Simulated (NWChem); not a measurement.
```tsv
	SMILES	formula	geometry optimised at
A	C=C=CBr	C3H3Br	PBE-D3(BJ)/def2-SVP
B	[F][Mg][SiH3]	MgSiH3F	B3LYP/6-31G* (spherical d)
C	C(C)C#C	C4H6	PBE0/def2-SVP
D	[SiH3][O][Mg][Br]	MgSiH3OBr	B3LYP/6-31G* (spherical d)
```

Problem. Rank by lowest singlet excitation energy, lowest first, as NWChem gives it at BHandHLYP/6-31G*, TDA. Flexible species stand in one conformer each, which need not be the lowest.

Solution. A (4.80 eV), D (5.67 eV), B (5.97 eV), C (6.66 eV)
